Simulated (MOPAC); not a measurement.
**PM6-D3H4 (COSMO water) run of CH3FN2Si (SMILES N[Si]1(F)C=N1)**

What is the vertical singlet–triplet gap of CH3FN2Si at PM6-D3H4 (COSMO water)? 

Program for the calculation: MOPAC 23.2.5.

9 further runs of the same task are left out: 3 that didn't finish, 6 set aside as unsound or not needed.

### 1 The structure to begin with

The species is CH3FN2Si (8 atoms), meant as a singlet with charge 0. SMILES: `N[Si]1(F)C=N1`. Geometry: relaxed at GFN2-xTB. This is one conformer, not always the lowest.

Bond lengths: N1–Si2 1.706 Å, Si2–F3 1.605 Å, Si2–C4 1.813 Å, Si2–N5 1.773 Å, C4–N5 1.310 Å, N1–H6 1.006 Å, N1–H7 1.007 Å, C4–H8 1.078 Å. Some angles: N1–Si2–F3 107.8°, N1–Si2–C4 125.2°, N1–Si2–N5 127.2°, F3–Si2–C4 119.5°, F3–Si2–N5 120.9°, C4–Si2–N5 42.8°, Si2–C4–N5 67.0°, Si2–N5–C4 70.2°, Si2–N1–H6 119.1°, Si2–N1–H7 118.1°.

### 2 Energy and one-electron properties at PM6-D3H4 (COSMO water)

File mol.mop:

```
PM6-D3H4 1SCF SINGLET EPS=78.4 DENSITY DISP AUX(PRECISION=6) THREADS=1
PM6-D3H4 properties
N[Si]1(F)C=N1
N      1.063350     0.734000     0.800490
Si    -0.160360     0.298960    -0.305460
F     -0.826030     1.650690    -0.859390
C     -1.153490    -1.215870    -0.223230
N     -0.294780    -1.218990    -1.211950
H      1.806100     0.083010     0.989450
H      1.400240     1.682660     0.787050
H     -1.835030    -2.014450     0.023040
```

Run with:

```
mopac mol.mop
```

mol.out:

```text
MOPAC v23.2.5
PM6-D3H4 CALCULATION RESULTS
[...]
           Empirical Formula: C H3 N2 Si F  =     8 atoms
      MOLECULAR POINT GROUP   :   C1
[...]
     SCF FIELD WAS ACHIEVED
[...]
                              SUM =        -53.24555 KCAL/MOL = FINAL HEAT OF FORMATION
          VAN DER WAALS AREA      =        112.57 SQUARE ANGSTROMS
          TOTAL ENERGY            =      -1067.35252 EV
          ELECTRONIC ENERGY       =       -880.98176 EV
          CORE-CORE REPULSION     =       -186.37076 EV
          DIELECTRIC ENERGY       =         -0.54878 EV
          COSMO AREA              =        112.57 SQUARE ANGSTROMS
          COSMO VOLUME            =        100.49 CUBIC ANGSTROMS
          IONIZATION POTENTIAL    =          8.858363 EV
          HOMO LUMO ENERGIES (EV) =         -8.858 -1.003
          NO. OF FILLED LEVELS    =         14
[...]
                             CARTESIAN COORDINATES
   1    N        1.063350000     0.734000000     0.800490000
   2   Si       -0.160360000     0.298960000    -0.305460000
   3    F       -0.826030000     1.650690000    -0.859390000
   4    C       -1.153490000    -1.215870000    -0.223230000
   5    N       -0.294780000    -1.218990000    -1.211950000
   6    H        1.806100000     0.083010000     0.989450000
   7    H        1.400240000     1.682660000     0.787050000
   8    H       -1.835030000    -2.014450000     0.023040000
           Empirical Formula: C H3 N2 Si F  =     8 atoms
      MOLECULAR POINT GROUP   :   C1
[...]
              NET ATOMIC CHARGES AND DIPOLE CONTRIBUTIONS
  ATOM NO.   TYPE          CHARGE      No. of ELECS.   s-Pop       p-Pop       d-Pop
    1          N          -0.470850        5.4708     1.47900     3.99185
    2         Si           0.609672        3.3903     0.85004     1.16221     1.37808
    3          F          -0.327641        7.3276     1.93432     5.39332
    4          C          -0.019577        4.0196     1.18949     2.83009
    5          N          -0.508697        5.5087     1.75955     3.74915
    6          H           0.280117        0.7199     0.71988
    7          H           0.274601        0.7254     0.72540
    8          H           0.162375        0.8376     0.83763
 DIPOLE           X         Y         Z       TOTAL
 POINT-CHG.     2.100     0.470     4.017     4.557
 HYBRID         0.313     1.179    -0.527     1.329
 SUM            2.413     1.649     3.490     4.552
[...]
 * JOB ENDED NORMALLY *
[...]
```

It took 0.06 s on 1 thread of Intel Xeon Platinum 8488C (Sapphire Rapids), shared host.

Atomic charges (e):

```
atom  program's own
  N1         -0.471
 Si2         +0.610
  F3         -0.328
  C4         -0.020
  N5         -0.509
  H6         +0.280
  H7         +0.275
  H8         +0.162
```

### 3 The triplet, same level

File ch3fn2si.mop:

```
PM6-D3H4 UHF 1SCF TRIPLET EPS=78.4 DISP DENSITY AUX(PRECISION=6) THREADS=1
properties of CH3FN2Si

N      1.063350     0.734000     0.800490
Si    -0.160360     0.298960    -0.305460
F     -0.826030     1.650690    -0.859390
C     -1.153490    -1.215870    -0.223230
N     -0.294780    -1.218990    -1.211950
H      1.806100     0.083010     0.989450
H      1.400240     1.682660     0.787050
H     -1.835030    -2.014450     0.023040
```

Run with:

```
mopac ch3fn2si.mop
```

ch3fn2si.out:

```text
MOPAC v23.2.5
PM6-D3H4 CALCULATION RESULTS
[...]
           Empirical Formula: C H3 N2 Si F  =     8 atoms
      MOLECULAR POINT GROUP   :   C1
[...]
     SCF FIELD WAS ACHIEVED
[...]
                              SUM =        -17.69985 KCAL/MOL = FINAL HEAT OF FORMATION
          VAN DER WAALS AREA      =        112.57 SQUARE ANGSTROMS
          TOTAL ENERGY            =      -1065.81111 EV
          ELECTRONIC ENERGY       =       -879.44035 EV
          CORE-CORE REPULSION     =       -186.37076 EV
          DIELECTRIC ENERGY       =         -0.53534 EV
          COSMO AREA              =        112.57 SQUARE ANGSTROMS
          COSMO VOLUME            =        100.49 CUBIC ANGSTROMS
          IONIZATION POTENTIAL    =          6.914661 EV
          ALPHA SOMO LUMO (EV)    =         -6.915 -0.574
          BETA  SOMO LUMO (EV)    =        -10.542 -2.235
[...]
                             CARTESIAN COORDINATES
   1    N        1.063350000     0.734000000     0.800490000
   2   Si       -0.160360000     0.298960000    -0.305460000
   3    F       -0.826030000     1.650690000    -0.859390000
   4    C       -1.153490000    -1.215870000    -0.223230000
   5    N       -0.294780000    -1.218990000    -1.211950000
   6    H        1.806100000     0.083010000     0.989450000
   7    H        1.400240000     1.682660000     0.787050000
   8    H       -1.835030000    -2.014450000     0.023040000
           Empirical Formula: C H3 N2 Si F  =     8 atoms
      MOLECULAR POINT GROUP   :   C1
[...]
              NET ATOMIC CHARGES AND DIPOLE CONTRIBUTIONS
  ATOM NO.   TYPE          CHARGE      No. of ELECS.   s-Pop       p-Pop       d-Pop
    1          N          -0.507107        5.5071     1.49678     4.01033
    2         Si           0.240786        3.7592     1.19367     1.06332     1.50222
    3          F          -0.351324        7.3513     1.93484     5.41648
    4          C           0.024257        3.9757     1.21725     2.75850
    5          N          -0.163003        5.1630     1.71494     3.44806
    6          H           0.267695        0.7323     0.73230
    7          H           0.267577        0.7324     0.73242
    8          H           0.221119        0.7789     0.77888
 DIPOLE           X         Y         Z       TOTAL
 POINT-CHG.     0.888    -3.285     2.378     4.152
 HYBRID         0.013     0.117    -0.356     0.375
 SUM            0.901    -3.169     2.022     3.865
[...]
                    (S**2)  =    2.014534
[...]
 * JOB ENDED NORMALLY *
[...]
```

It took 0.06 s on 1 thread of Intel Xeon Platinum 8488C (Sapphire Rapids), shared host.

Atomic charges (e):

```
atom  program's own
  N1         -0.507
 Si2         +0.241
  F3         -0.351
  C4         +0.024
  N5         -0.163
  H6         +0.268
  H7         +0.268
  H8         +0.221
```

### 4 Results

Level: PM6-D3H4 (COSMO water).

```
                                        quantity           value
                           singlet: total energy    -39.22448 Eh
                          singlet: dipole moment          4.55 D
                            singlet: HOMO energy        -8.86 eV
                            singlet: LUMO energy        -1.00 eV
                          singlet: HOMO–LUMO gap         7.86 eV
                      singlet: dispersion energy    -2.13 kJ/mol
                      singlet: heat of formation  -53.2 kcal/mol
                           triplet: total energy    -39.16784 Eh
                          triplet: dipole moment          3.87 D
             triplet: HOMO energy (over α and β)        -6.92 eV
             triplet: LUMO energy (over α and β)        -2.23 eV
                      triplet: dispersion energy    -2.13 kJ/mol
                      triplet: heat of formation  -17.7 kcal/mol
                                   triplet: ⟨S²⟩           2.015
vertical energy of the triplet above the singlet        1.541 eV
```

In words: At this shape the triplet lies 1.54 eV (36 kcal/mol) above the singlet.
